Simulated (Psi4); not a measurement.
# CH4In (SMILES [CH3][InH]): UPBE/3-21G, part 2 of 2

Psi4 1.11.

**3. The distorted shape**

Contents of ch4in.dat:

```
memory 1600 mb

molecule {
  0 2
  C     -0.211996    -0.469352    -0.480861
  In     1.060504     0.606448     0.939239
  H     -1.261996    -0.327952    -0.218961
  H      0.033804    -1.532252    -0.457861
  H     -0.011800    -0.057300    -1.590300
  H      0.342804     1.529448     2.266839
  units angstrom
}

set {
  reference uks
  scf_type  pk
}

result, w = gradient("pbe/3-21G", return_wfn=True)
```

Launch:

```console
psi4 ch4in.dat ch4in.out -n 1
```

ch4in.out:

```text
Psi4 1.11 release

gradient() will perform analytic gradient computation.

   => Loading Basis Set <=

    Name: 3-21G
    Role: ORBITAL
    Keyword: BASIS

         ---------------------------------------------------------
                                   SCF
                              UKS Reference
                        1 Threads,   1525 MiB Core
         ---------------------------------------------------------

  ==> Geometry <==

    Molecular point group: c1
    Full point group: C1

    Geometry (in Angstrom), charge = 0, multiplicity = 2:

       Center              X                  Y                   Z               Mass
    ------------   -----------------  -----------------  -----------------  -----------------
         C           -1.116320288726    -0.955546095870    -1.261030148105    12.000000000000
         IN           0.156179711274     0.120253904130     0.159069851895   114.903878776000
         H           -2.166320288726    -0.814146095870    -0.999130148105     1.007825032230
         H           -0.870520288726    -2.018446095870    -1.238030148105     1.007825032230
         H           -0.916124288726    -0.543494095870    -2.370469148105     1.007825032230
         H           -0.561520288726     1.043253904130     1.486669851895     1.007825032230

  Running in c1 symmetry.

  Rotational constants: A =      2.96523  B =      0.23515  C =      0.22814 [cm^-1]
  Rotational constants: A =  88895.48882  B =   7049.71725  C =   6839.50503 [MHz]
  Nuclear repulsion =  124.366975452130944

  Charge       = 0
  Multiplicity = 2
  Electrons    = 59
  Nalpha       = 30
  Nbeta        = 29

  ==> Algorithm <==

  SCF Algorithm Type is PK.
  DIIS enabled.
  MOM disabled.
  Fractional occupation disabled.
  Guess Type is SAD.
  Energy threshold   = 1.00e-08
  Density threshold  = 1.00e-08
  Integral threshold = 1.00e-12

  ==> Primary Basis <==

  Basis Set: 3-21G
    Blend: 3-21G
    Number of shells: 26
    Number of basis functions: 50
    Number of Cartesian functions: 50
    Spherical Harmonics?: false
    Max angular momentum: 2

  ==> DFT Potential <==

   => LibXC <=

    Version 7.1.2

   => Composite Functional: PBE <=

    PBE GGA Exchange-Correlation Functional

    Deriv               =              1
    GGA                 =           TRUE
    Meta                =          FALSE

    Exchange Hybrid     =          FALSE
    MP2 Hybrid          =          FALSE

   => Exchange Functionals <=

    1.0000     XC_GGA_X_PBE

   => Correlation Functionals <=

    1.0000     XC_GGA_C_PBE

   => LibXC Density Thresholds  <==

    XC_GGA_C_PBE:  1.00E-12
    XC_GGA_X_PBE:  1.00E-15

   => Molecular Quadrature <=

    Radial Scheme          =       TREUTLER
    Pruning Scheme         =           NONE
    Nuclear Scheme         =       TREUTLER

    Blocking Scheme        =         OCTREE
    BS radius alpha        =              1
    Pruning alpha          =              1
    Radial Points          =             75
    Spherical Points       =            302
    Total Points           =         130435
    Total Blocks           =           1051
    Max Points             =            256
    Max Functions          =             49
    Weights Tolerance      =       1.00E-15

  ==> Integral Setup <==

  Using in-core PK algorithm.
   Calculation information:
      Number of atoms:                   6
      Number of AO shells:              26
      Number of primitives:             54
      Number of atomic orbitals:        50
      Number of basis functions:        50

      Integral cutoff                 1.00e-12
      Number of threads:                 1

  Performing in-core PK
  Using 1626900 doubles for integral storage.
  We computed 56204 shell quartets total.
  Whereas there are 61776 unique shell quartets.

  ==> DiskJK: Disk-Based J/K Matrices <==

    J tasked:                  Yes
    K tasked:                   No
    wK tasked:                  No
    Memory [MiB]:             1014
    Schwarz Cutoff:          1E-12

  Cached 100.0% of DFT collocation blocks in 0.126 [GiB].

  Minimum eigenvalue in the overlap matrix is 1.2733478458E-03.
  Reciprocal condition number of the overlap matrix is 2.9439718958E-04.
    Using symmetric orthogonalization.

  ==> Pre-Iterations <==

  SCF Guess: Superposition of Atomic Densities via on-the-fly atomic UHF (no occupation information).

   -------------------------
    Irrep   Nso     Nmo
   -------------------------
     A         50      50
   -------------------------
    Total      50      50
   -------------------------

  ==> Iterations <==

                        Total Energy        Delta E     RMS |[F,P]|

   @UKS iter SAD: -5753.16276262348310   -5.75316e+03   0.00000e+00
   @UKS iter   1: -5756.72613174360595   -3.56337e+00   1.85564e-02 ADIIS/DIIS
   @UKS iter   2: -5756.61026185755691    1.15870e-01   1.78566e-02 ADIIS/DIIS
   @UKS iter   3: -5757.09708895987660   -4.86827e-01   8.76788e-03 ADIIS/DIIS
   @UKS iter   4: -5757.21213211843769   -1.15043e-01   1.08650e-03 ADIIS/DIIS
   @UKS iter   5: -5757.21426333671116   -2.13122e-03   4.18941e-04 ADIIS/DIIS
   @UKS iter   6: -5757.21478919143374   -5.25855e-04   6.93222e-05 DIIS
   @UKS iter   7: -5757.21480379116838   -1.45997e-05   2.50884e-05 DIIS
   @UKS iter   8: -5757.21480528016400   -1.48900e-06   2.83768e-06 DIIS
   @UKS iter   9: -5757.21480531436009   -3.41961e-08   1.13441e-06 DIIS
   @UKS iter  10: -5757.21480531861471   -4.25462e-09   2.27174e-07 DIIS
   @UKS iter  11: -5757.21480531879570   -1.80989e-10   5.83128e-08 DIIS
   @UKS iter  12: -5757.21480531880479   -9.09495e-12   9.07206e-09 DIIS
  Energy and wave function converged.

  ==> Post-Iterations <==

   Electrons on quadrature grid:
      Nalpha   =   30.0000028340 ; deviation = 2.834e-06
      Nbeta    =   29.0000024525 ; deviation = 2.452e-06
      Ntotal   =   59.0000052865 ; deviation = 5.286e-06

   @Spin Contamination Metric:   6.217590735E-04
   @S^2 Expected:                7.500000000E-01
   @S^2 Observed:                7.506217591E-01
   @S   Expected:                5.000000000E-01
   @S   Observed:                5.000000000E-01

    Orbital Energies [Eh]
    ---------------------

    Alpha Occupied:

       1A   -979.036711     2A   -143.523948     3A   -133.567707
       4A   -133.567091     5A   -133.566733     6A    -27.171670
       7A    -23.029530     8A    -23.026037     9A    -23.024136
      10A    -15.988659    11A    -15.987626    12A    -15.986382
      13A    -15.985460    14A    -15.984553    15A     -9.825905
      16A     -4.057012    17A     -2.723130    18A     -2.714980
      19A     -2.711301    20A     -0.718989    21A     -0.714055
      22A     -0.712995    23A     -0.711235    24A     -0.707386
      25A     -0.594714    26A     -0.349504    27A     -0.335496
      28A     -0.333566    29A     -0.233455    30A     -0.143038

    Alpha Virtual:

      31A     -0.082617    32A      0.009028    33A      0.062121
      34A      0.103765    35A      0.122482    36A      0.140710
      37A      0.175145    38A      0.195883    39A      0.202875
      40A      0.266803    41A      0.711140    42A      0.734295
      43A      0.775232    44A      0.942782    45A      0.994714
      46A      1.004677    47A      1.053141    48A      1.603684
      49A      2.099517    50A    196.056166

    Beta Occupied:

       1A   -979.036326     2A   -143.523656     3A   -133.567505
       4A   -133.566636     5A   -133.566271     6A    -27.171259
       7A    -23.029062     8A    -23.025233     9A    -23.023902
      10A    -15.988176    11A    -15.986972    12A    -15.986151
      13A    -15.984998    14A    -15.984040    15A     -9.823898
      16A     -4.055635    17A     -2.721813    18A     -2.712898
      19A     -2.710282    20A     -0.716500    21A     -0.710518
      22A     -0.709501    23A     -0.709218    24A     -0.703796
      25A     -0.590566    26A     -0.346836    27A     -0.333232
      28A     -0.320957    29A     -0.221267

    Beta Virtual:

      30A     -0.105953    31A     -0.068804    32A      0.019009
      33A      0.078364    34A      0.113970    35A      0.126767
      36A      0.148594    37A      0.187541    38A      0.206506
      39A      0.219114    40A      0.277065    41A      0.713940
      42A      0.739208    43A      0.782012    44A      0.943371
      45A      1.001101    46A      1.005866    47A      1.068210
      48A      1.610036    49A      2.108550    50A    196.056733

    Final Occupation by Irrep:
              A
    DOCC [    29 ]
    SOCC [     1 ]
    NA   [    30 ]
    NB   [    29 ]

  @UKS Final Energy: -5757.21480531880479

   => Energetics <=

    Nuclear Repulsion Energy =            124.3669754521309443
    One-Electron Energy =               -8196.5005991662692395
    Two-Electron Energy =                2477.1714094458707223
    DFT Exchange-Correlation Energy =    -162.2525910505371769
    Empirical Dispersion Energy =           0.0000000000000000
    VV10 Nonlocal Energy =                  0.0000000000000000
    Total Energy =                      -5757.2148053188047925

  UHF NO Occupations:
  HONO-2 :   28  A 1.9999644
  HONO-1 :   29  A 1.9997922
  HONO-0 :   30  A 1.0000000
  LUNO+0 :   31  A 0.0002078
  LUNO+1 :   32  A 0.0000356
  LUNO+2 :   33  A 0.0000244
  LUNO+3 :   34  A 0.0000227

Computation Completed

Properties will be evaluated at   0.000000,   0.000000,   0.000000 [a0]

Properties computed using the SCF density matrix

 Multipole Moments:

 ------------------------------------------------------------------------------------
     Multipole            Electronic (a.u.)      Nuclear  (a.u.)        Total (a.u.)
 ------------------------------------------------------------------------------------

 L = 1.  Multiply by 2.5417464519 to convert [e a0] to [Debye]
 Dipole X            :          6.5931236           -6.7266711           -0.1335475
 Dipole Y            :          3.9352389           -4.1076366           -0.1723977
 Dipole Z            :          5.2578403           -5.4664443           -0.2086040
 Magnitude           :                                                    0.3017806

 ------------------------------------------------------------------------------------

	total time  =          3 seconds =       0.05 minutes

         ------------------------------------------------------------
                                   SCF GRAD
         ------------------------------------------------------------

  ==> Geometry <==

    Molecular point group: c1
    Full point group: C1

    Geometry (in Angstrom), charge = 0, multiplicity = 2:

       Center              X                  Y                   Z               Mass
    ------------   -----------------  -----------------  -----------------  -----------------
         C           -1.116320288726    -0.955546095870    -1.261030148105    12.000000000000
         IN           0.156179711274     0.120253904130     0.159069851895   114.903878776000
         H           -2.166320288726    -0.814146095870    -0.999130148105     1.007825032230
         H           -0.870520288726    -2.018446095870    -1.238030148105     1.007825032230
         H           -0.916124288726    -0.543494095870    -2.370469148105     1.007825032230
         H           -0.561520288726     1.043253904130     1.486669851895     1.007825032230

  Nuclear repulsion =  124.366975452130944

  ==> Basis Set <==

  Basis Set: 3-21G
    Blend: 3-21G
    Number of shells: 26
    Number of basis functions: 50
    Number of Cartesian functions: 50
    Spherical Harmonics?: false
    Max angular momentum: 2

  ==> DirectJKGrad: Integral-Direct SCF Gradients <==

    Gradient:                    1
    J tasked:                  Yes
    K tasked:                   No
    wK tasked:                  No
    Integrals threads:           1
    Schwarz Cutoff:          1E-12

  ==> DFT Potential <==

   => LibXC <=

    Version 7.1.2

   => Composite Functional: PBE <=

    PBE GGA Exchange-Correlation Functional

    Deriv               =              1
    GGA                 =           TRUE
    Meta                =          FALSE

    Exchange Hybrid     =          FALSE
    MP2 Hybrid          =          FALSE

   => Exchange Functionals <=

    1.0000     XC_GGA_X_PBE

   => Correlation Functionals <=

    1.0000     XC_GGA_C_PBE

   => LibXC Density Thresholds  <==

    XC_GGA_C_PBE:  1.00E-12
    XC_GGA_X_PBE:  1.00E-15

   => Molecular Quadrature <=

    Radial Scheme          =       TREUTLER
    Pruning Scheme         =           NONE
    Nuclear Scheme         =       TREUTLER

    Blocking Scheme        =         OCTREE
    BS radius alpha        =              1
    Pruning alpha          =              1
    Radial Points          =             75
    Spherical Points       =            302
    Total Points           =         130435
    Total Blocks           =           1051
    Max Points             =            256
    Max Functions          =             49
    Weights Tolerance      =       1.00E-15

  -Total Gradient:
     Atom            X                  Y                   Z
    ------   -----------------  -----------------  -----------------
       1       -0.011076175729    -0.019851906834     0.040481677105
       2       -0.007727166260     0.003158423781     0.005651319089
       3        0.008023926458    -0.001553655907     0.000660902740
       4       -0.002112812673     0.007468859534     0.002690345079
       5        0.008302270053     0.016487483771    -0.041502582475
       6        0.004558095626    -0.005750372448    -0.007992394299

	total time  =          1 seconds =       0.02 minutes

    Psi4 run time: 0:00:03.42
```

It took 4.2 s on 1 thread of AMD EPYC 9R45 (Zen 5), shared host; peak memory 0.34 GiB.

**4. Outcome**

What follows sums up all 2 parts.

At UPBE/3-21G:

| quantity | value |
| --- | --- |
| first shape: total energy | -5757.21928 Eh |
| first shape: dipole moment | 0.80 D |
| first shape: HOMO energy (highest over α and β) | -3.89 eV |
| first shape: LUMO energy (lowest over α and β) | -2.88 eV |
| first shape: ⟨S²⟩ | 0.751 |
| first shape: largest force on an atom | 0.557 eV/Å |
| distorted shape: total energy | -5757.21481 Eh |
| distorted shape: dipole moment | 0.77 D |
| distorted shape: HOMO energy (highest over α and β) | -3.89 eV |
| distorted shape: LUMO energy (lowest over α and β) | -2.88 eV |
| distorted shape: ⟨S²⟩ | 0.751 |
| distorted shape: largest force on an atom | 2.387 eV/Å |
| energy change with the C1–H5 bond stretched from 1.091 to 1.200 Å | 0.122 eV |

What this shows: With the C1–H5 bond stretched from 1.091 to 1.200 Å the energy rises by 0.12 eV (2.8 kcal/mol). The first shape isn't relaxed at this level, so the change isn't measured from a minimum. The largest force (first shape) is 0.56 eV/Å: the shape isn't a stationary point for this species at this level. Relativity is left out (first shape) although the molecule holds a heavy atom. Relativity is left out (distorted shape) although the molecule holds a heavy atom.
